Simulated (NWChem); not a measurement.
**Correlation energy of bromotrifluoromethane (CBrF3)**

```xyz
5

F      1.2957    -0.5533     1.0725
C      0.8140     0.0419     0.0000
F      1.2957    -0.5533    -1.0725
F      1.2001     1.3019     0.0000
Br    -1.1145    -0.0574     0.0000
```
Charge 0, spin multiplicity 1.

Everything below was run with NWChem. The geometry was optimised at PBE0/def2-SVP, a minimum by its harmonic frequencies.

Basis set: 6-31G*. Each correlation energy counts from its own Hartree-Fock reference.

```tsv
method	correlation energy (mHa)	difference from CCSD(T)
MP2	-884.3	+23.9
SCS-MP2	-834.0	+74.2
CCSD	-888.3	+19.9
CCSD+T(CCSD)	-910.6	-2.5
CCSD(T)	-908.2	0.0
```

The values span 76.7 mHa, from CCSD+T(CCSD) (lowest) to SCS-MP2 (highest). 

The Hamiltonian is non-relativistic. The correlated methods keep 13 core orbitals frozen. The Pople sets run with spherical d functions. Differences from the coupled-cluster row are differences between methods, not errors against experiment.
